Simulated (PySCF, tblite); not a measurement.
**AlBrH8O5Si2, an adsorbate on a surface model as drawn (vicinal silanol): infrared bands, NMR shifts, interaction energy and core binding energies**

What infrared bands, NMR shifts, interaction energy and core binding energies should one expect for `O[SiH2]O[SiH2][O][Al]([OH])[OH]` with `Br`?

Computed with tblite 0.8.0 and PySCF 2.14.0; each step states its level. No surroundings beyond the atoms listed, unless a continuum is named. Atoms count from 0, parts from 1.

## 1. The system as given

17 atoms, charge 0, multiplicity 1; geometry: rigid parts in contact. Parts: 1 = atoms 0–14, `O[SiH2]O[SiH2][O][Al]([OH])[OH]`, charge 0; 2 = atoms 15–16, `Br`, charge 0.

## 2. Docking the parts with GFN2-xTB

Job settings and geometry (Å):

```
{"job": {"kind": "dock", "xc": "GFN2-xTB", "basis": "xTB"}, "charge": 0, "multiplicity": 1, "parts": [{"atoms": "0-14", "charge": 0, "multiplicity": 1}, {"atoms": "15-16", "charge": 0, "multiplicity": 1}]}
O      0.162561     0.852692     2.270803
Si     1.033072    -0.184815     1.402275
O      1.915718     0.481452     0.242761
Si     1.459540     0.889688    -1.289084
O     -0.019455     0.323758    -1.518390
Al    -1.232799    -0.504526    -0.648706
O     -2.122503     0.467895     0.369248
O     -1.758643    -1.978250    -1.173680
H     -0.639462     1.194131     1.867598
H      0.014584    -1.109729     0.699491
H      1.948481    -0.864954     2.286531
H      1.448337     2.345305    -1.339263
H      2.393688     0.179391    -2.151670
H     -2.990168     0.640470     0.705041
H     -1.612950    -2.732508    -1.722954
Br     3.991074    -1.968828    -4.043424
H      3.564152    -1.039679    -3.085316
```

With the program's defaults for keys left out, this is: GFN2-xTB search for minima from random contacts, gas phase.

Command:

```
OMP_NUM_THREADS=1 python cluster_run.py task.json out
```

The driver reads the jobs from task.json and runs them one after another.

Standard output:

```text
step      E/eV     max force
  0    -909.93655    0.534
  1    -909.94103    0.200
  2    -909.94217    0.086
  3    -909.94315    0.128
  4    -909.94422    0.140
  5    -909.94531    0.100
  6    -909.94592    0.060
  7    -909.94624    0.057
  8    -909.94652    0.065
  9    -909.94693    0.090
 10    -909.94755    0.096
 11    -909.94846    0.101
 12    -909.94957    0.098
 13    -909.95065    0.081
 14    -909.95160    0.071
 15    -909.95233    0.081
 16    -909.95332    0.096
 17    -909.95471    0.103
 18    -909.95585    0.083
 19    -909.95643    0.068
 20    -909.95683    0.053
 21    -909.95721    0.061
 22    -909.95752    0.077
 23    -909.95784    0.060
 24    -909.95804    0.039
 25    -909.95821    0.037
 26    -909.95838    0.046
 27    -909.95857    0.044
 28    -909.95869    0.030
 29    -909.95878    0.033
 30    -909.95889    0.039
 31    -909.95904    0.033
 32    -909.95918    0.030
 33    -909.95928    0.025
 34    -909.95938    0.033
 35    -909.95953    0.048
 36    -909.95973    0.050
 37    -909.95994    0.035
 38    -909.96013    0.039
 39    -909.96032    0.040
 40    -909.96059    0.060
 41    -909.96096    0.073
 42    -909.96146    0.063
 43    -909.96210    0.076
 44    -909.96302    0.075
 45    -909.96439    0.120
 46    -909.96617    0.169
 47    -909.96819    0.157
 48    -909.97049    0.130
 49    -909.97371    0.212
 50    -909.97802    0.303
 51    -909.98276    0.380
 52    -909.98992    0.429
 53    -909.99436    0.484
 54    -910.00416    0.419
 55    -910.02065    0.226
 56    -910.02642    0.306
 57    -910.03207    0.255
 58    -910.03676    0.269
 59    -910.04874    0.255
 60    -910.05940    0.392
 61    -910.07408    0.333
 62    -910.08846    0.288
 63    -910.10491    0.242
 64    -910.10985    0.185
 65    -910.11485    0.376
 66    -910.12020    0.280
 67    -910.12708    0.153
 68    -910.13211    0.149
 69    -910.14057    0.216
 70    -910.14924    0.227
 71    -910.15844    0.214
 72    -910.16508    0.233
 73    -910.17006    0.229
 74    -910.17455    0.189
 75    -910.17996    0.198
 76    -910.18531    0.241
 77    -910.19578    0.318
 78    -910.20571    0.258
 79    -910.21253    0.208
 80    -910.21588    0.212
 81    -910.21866    0.150
 82    -910.22219    0.129
 83    -910.22655    0.133
 84    -910.22909    0.128
 85    -910.23027    0.062
 86    -910.23128    0.091
 87    -910.23241    0.100
 88    -910.23301    0.065
 89    -910.23367    0.058
 90    -910.23446    0.057
 91    -910.23558    0.085
 92    -910.23697    0.099
 93    -910.23830    0.087
 94    -910.23944    0.072
 95    -910.24049    0.071
 96    -910.24154    0.066
 97    -910.24272    0.067
 98    -910.24395    0.080
 99    -910.24508    0.084
100    -910.24603    0.073
101    -910.24667    0.047
102    -910.24697    0.071
103    -910.24716    0.034
104    -910.24731    0.027
105    -910.24755    0.034
106    -910.24771    0.034
107    -910.24793    0.036
108    -910.24809    0.046
109    -910.24827    0.043
110    -910.24846    0.033
111    -910.24866    0.033
112    -910.24881    0.021
113    -910.24890    0.023
114    -910.24897    0.024
115    -910.24904    0.018
116    -910.24911    0.018
117    -910.24919    0.022
118    -910.24929    0.026
119    -910.24944    0.035
120    -910.24965    0.043
121    -910.24991    0.041
122    -910.25013    0.033
123    -910.25028    0.030
124    -910.25039    0.031
125    -910.25051    0.031
126    -910.25065    0.034
127    -910.25083    0.038
128    -910.25102    0.040
129    -910.25128    0.046
130    -910.25158    0.045
131    -910.25191    0.052
132    -910.25222    0.057
133    -910.25262    0.057
134    -910.25315    0.073
135    -910.25388    0.074
136    -910.25455    0.070
137    -910.25516    0.083
138    -910.25565    0.070
139    -910.25630    0.066
140    -910.25699    0.050
141    -910.25771    0.057
142    -910.25836    0.070
143    -910.25933    0.082
144    -910.25965    0.156
145    -910.26182    0.097
146    -910.26305    0.080
147    -910.26413    0.052
148    -910.26449    0.053
149    -910.26543    0.072
150    -910.26743    0.095
151    -910.26854    0.103
152    -910.26969    0.083
153    -910.27053    0.088
154    -910.27144    0.132
155    -910.27291    0.066
156    -910.27509    0.077
157    -910.27661    0.080
158    -910.27786    0.112
159    -910.27897    0.075
160    -910.28037    0.056
161    -910.28119    0.089
162    -910.28216    0.080
163    -910.28326    0.075
164    -910.28392    0.063
165    -910.28436    0.057
166    -910.28470    0.051
167    -910.28499    0.058
168    -910.28534    0.055
169    -910.28580    0.058
170    -910.28645    0.058
171    -910.28718    0.067
172    -910.28814    0.081
173    -910.28911    0.084
174    -910.28996    0.065
175    -910.29062    0.095
176    -910.29127    0.068
177    -910.29214    0.075
178    -910.29324    0.084
179    -910.29399    0.105
180    -910.29495    0.112
181    -910.29603    0.091
182    -910.29709    0.078
183    -910.29778    0.057
184    -910.29812    0.051
185    -910.29837    0.037
186    -910.29859    0.043
187    -910.29882    0.034
188    -910.29900    0.038
189    -910.29919    0.040
190    -910.29940    0.036
191    -910.29961    0.026
192    -910.29979    0.041
193    -910.29999    0.048
194    -910.30028    0.048
195    -910.30073    0.047
196    -910.30125    0.047
197    -910.30180    0.049
198    -910.30224    0.054
199    -910.30266    0.058
200    -910.30298    0.047
201    -910.30298    0.047
202    -910.30600    0.169
203    -910.30646    0.099
204    -910.30712    0.035
205    -910.30766    0.073
206    -910.30819    0.101
207    -910.30897    0.070
208    -910.30985    0.099
209    -910.31103    0.200
210    -910.31272    0.342
211    -910.31389    0.445
212    -910.31667    0.568
213    -910.32024    0.587
214    -910.32450    0.699
215    -910.33122    0.842
216    -910.34184    0.974
217    -910.35607    1.018
218    -910.37339    1.047
219    -910.39870    0.885
220    -910.43686    0.694
221    -910.46883    0.436
222    -910.48235    0.737
223    -910.49797    0.579
224    -910.48655    0.716
225    -910.49946    0.682
226    -910.50375    0.630
227    -910.51048    0.416
228    -910.50241    0.975
229    -910.50520    0.526
230    -910.51437    0.494
231    -910.51541    0.537
232    -910.51946    0.362
233    -910.52551    0.266
234    -910.52585    0.268
235    -910.53128    0.245
236    -910.53395    0.200
237    -910.53780    0.264
238    -910.53976    0.493
239    -910.54129    0.116
240    -910.54334    0.189
241    -910.54467    0.388
242    -910.54705    0.189
243    -910.55178    0.122
244    -910.55554    0.151
245    -910.55801    0.334
246    -910.56018    0.260
247    -910.56165    0.410
248    -910.56637    0.282
249    -910.56951    0.237
250    -910.57219    0.240
251    -910.57607    0.150
252    -910.58050    0.246
253    -910.58536    0.282
254    -910.59214    0.290
255    -910.59828    0.182
256    -910.60711    0.185
257    -910.61793    0.328
258    -910.62590    0.558
259    -910.70339    0.903
260    -910.75738    1.160
261    -910.82187    1.020
262    -910.86948    1.242
263    -910.93387    1.114
264    -911.00222    0.784
265    -911.04782    0.523
266    -911.08726    0.595
267    -911.12593    1.249
268    -911.17155    1.347
269    -911.21053    0.774
270    -911.23615    0.718
271    -911.27590    0.811
272    -911.29591    0.839
273    -911.27407    1.969
274    -911.33488    0.665
275    -911.34833    0.548
276    -911.36028    0.432
277    -911.37229    0.332
278    -911.38369    0.552
279    -911.39248    0.460
280    -911.39701    0.507
281    -911.40455    0.398
282    -911.40455    0.398
283    -911.42274    0.234
284    -911.43089    0.194
285    -911.43871    0.173
286    -911.44428    0.130
287    -911.44589    0.266
288    -911.44754    0.206
289    -911.44676    0.366
290    -911.44678    0.276
291    -911.44180    0.735
292    -911.44841    0.098
293    -911.44748    0.185
294    -911.44950    0.142
295    -911.44887    0.180
296    -911.45009    0.066
297    -911.45020    0.116
298    -911.45043    0.127
299    -911.45088    0.057
300    -911.45134    0.046
301    -911.45128    0.220
302    -911.45155    0.195
303    -911.45182    0.127
304    -911.45232    0.107
305    -911.45244    0.107
306    -911.45276    0.059
307    -911.45314    0.086
308    -911.45366    0.161
309    -911.45441    0.079
310    -911.45480    0.306
311    -911.45586    0.100
312    -911.45524    0.155
313    -911.45690    0.101
314    -911.45711    0.149
315    -911.45770    0.038
316    -911.45804    0.087
317    -911.45843    0.048
318    -911.45856    0.112
319    -911.45907    0.061
320    -911.45919    0.074
321    -911.45961    0.030
322    -911.45980    0.046
323    -911.46003    0.031
324    -911.46020    0.053
325    -911.46015    0.078
326    -911.46011    0.069
327    -911.46018    0.059
328    -911.46028    0.018
329    -911.46030    0.013

distinct minima (kcal/mol above the one taken): 0.00 27.80 34.99
binding energy -37.318 kcal/mol
```

Wall time 38 s (1 thread of Intel Xeon at 2.70GHz, shared host).

Relaxation path:

```tsv
step	energy from step 0 (eV)	largest force (eV/Å)
0	0.0000	0.5335
13	-0.0141	0.0800
26	-0.0218	0.0455
39	-0.0238	0.0402
52	-0.0534	0.4291
65	-0.1783	0.3760
78	-0.2692	0.2580
91	-0.2990	0.0849
104	-0.3108	0.0278
117	-0.3126	0.0228
130	-0.3150	0.0455
143	-0.3228	0.0825
156	-0.3385	0.0767
169	-0.3492	0.0579
182	-0.3605	0.0775
195	-0.3642	0.0462
208	-0.3733	0.0993
221	-0.5323	0.4364
234	-0.5893	0.2680
247	-0.6251	0.4096
260	-0.8208	1.1598
273	-1.3375	1.9688
286	-1.5077	0.1295
299	-1.5143	0.0569
312	-1.5187	0.1550
325	-1.5236	0.0781
329	-1.5237	0.0121
```

Distances of close pairs at the start and the end, largest changes first:

```tsv
bond	before (Å)	after (Å)	change (Å)
Al5–Br15	6.400	2.270	-4.130
O4–H16	4.142	0.961	-3.181
Al5–H9	1.934	4.281	+2.347
Br15–H16	1.401	3.054	+1.653
O4–Al5	1.707	1.948	+0.241
Si3–O4	1.600	1.688	+0.088
Si1–H9	1.545	1.459	-0.086
O2–Si3	1.650	1.580	-0.070
```

Bonds of the start that broke: Br15–H16.

Bonds that formed: O4–H16, Al5–Br15.

Contacts between the parts in the structure taken on (a selection, picked against the atoms' radii; other short pairs can be missing):

```tsv
atoms	distance (Å)	kind (by distance and angle)	angle (°)
O4···H16	0.96	bonding distance	–
Al5···Br15	2.27	bonding distance	–
Al5···H16	2.45	inside the van der Waals sum	–
```

Minima and a leading contact of each: 0.00 kcal/mol, O4···H16 0.96 Å (bond); 27.80 kcal/mol, H16···O2 1.74 Å (hydrogen bond); 34.99 kcal/mol, H11···H16 1.91 Å (inside the van der Waals sum).

## 3. Harmonic vibrations: GFN2-xTB

Job settings and geometry (Å):

```
{"job": {"kind": "ir", "xc": "GFN2-xTB", "basis": "xTB"}, "charge": 0, "multiplicity": 1, "parts": [{"atoms": "0-14", "charge": 0, "multiplicity": 1}, {"atoms": "15-16", "charge": 0, "multiplicity": 1}]}
O     -0.614502    -0.425443     1.518186
Si     0.862807    -1.005999     1.702261
O      1.945229    -0.310446     0.649174
Si     2.304659     0.626330    -0.570912
O      0.917624     0.833084    -1.510381
Al    -0.662623    -0.249346    -1.864294
O     -1.770175     0.495177    -0.865673
O     -0.178341    -1.768626    -1.460678
H     -1.005391    -0.268065     0.644561
H      1.013985    -2.428679     1.416644
H      1.303867    -0.549428     3.009536
H      2.591036     1.991830    -0.147529
H      3.269578    -0.055731    -1.417103
H     -2.521703     0.992864    -0.584553
H      0.105832    -2.665043    -1.410205
Br    -0.885876     0.195423    -4.078677
H      0.900580     1.624255    -2.055442
```

Method: GFN2-xTB harmonic vibrations, gas phase.

Standard output:

```text
mode    cm-1     km/mol
  1      34.5      4.46
  2      37.7      2.88
  3      55.7      0.72
  4      65.6      3.95
  5      90.2     10.81
  6     101.4      5.13
  7     119.2      2.58
  8     150.3     12.91
  9     178.0      3.20
 10     196.0     32.96
 11     215.4     39.98
 12     248.8     40.53
 13     290.0     10.93
 14     295.6     13.37
 15     327.6     16.25
 16     333.1    103.24
 17     354.5      5.85
 18     379.5    152.18
 19     390.3     56.46
 20     432.9    153.95
 21     528.4     41.56
 22     546.9    127.88
 23     571.5    185.94
 24     593.1     13.92
 25     611.5     15.75
 26     615.8    125.03
 27     696.6    244.47
 28     740.2    327.51
 29     771.2     49.20
 30     782.6    432.26
 31     791.4    100.26
 32     795.1     34.57
 33     890.3    149.68
 34     929.3    322.84
 35     958.6    330.51
 36     990.9    237.72
 37    1134.2    517.52
 38    2275.7    241.29
 39    2312.6    303.85
 40    2338.2    301.87
 41    2357.6    145.19
 42    3314.2    696.23
 43    3484.1     25.24
 44    3811.6     39.73
 45    3846.3     34.10
```

Wall time 3.3 s (1 thread of Intel Xeon at 2.70GHz, shared host); peak memory 0.18 GiB.

The strongest bands and the atoms that carry them:

```tsv
cm⁻¹	km/mol	atoms
740	327.5	H9 35 %, H10 25 %, H12 10 %
783	432.3	H9 29 %, H10 27 %
929	322.8	H8 36 %, Al5 19 %, H16 14 %, O7 11 %
959	330.5	H16 70 %
1134	517.5	O2 73 %, Si3 21 %
3314	696.2	H8 94 %
```

Strongest bands of the parts alone (cm⁻¹, km/mol): part 1: 1066 (670), 1620 (840), 2295 (432); part 2: 2350 (454).

On forming the cluster at 298.15 K and 1 atm (harmonic, kcal/mol): zero-point energy +4.09, all enthalpy terms beyond the electronic energy +3.86, −TΔS +9.48.

[end of part 1 of 4]
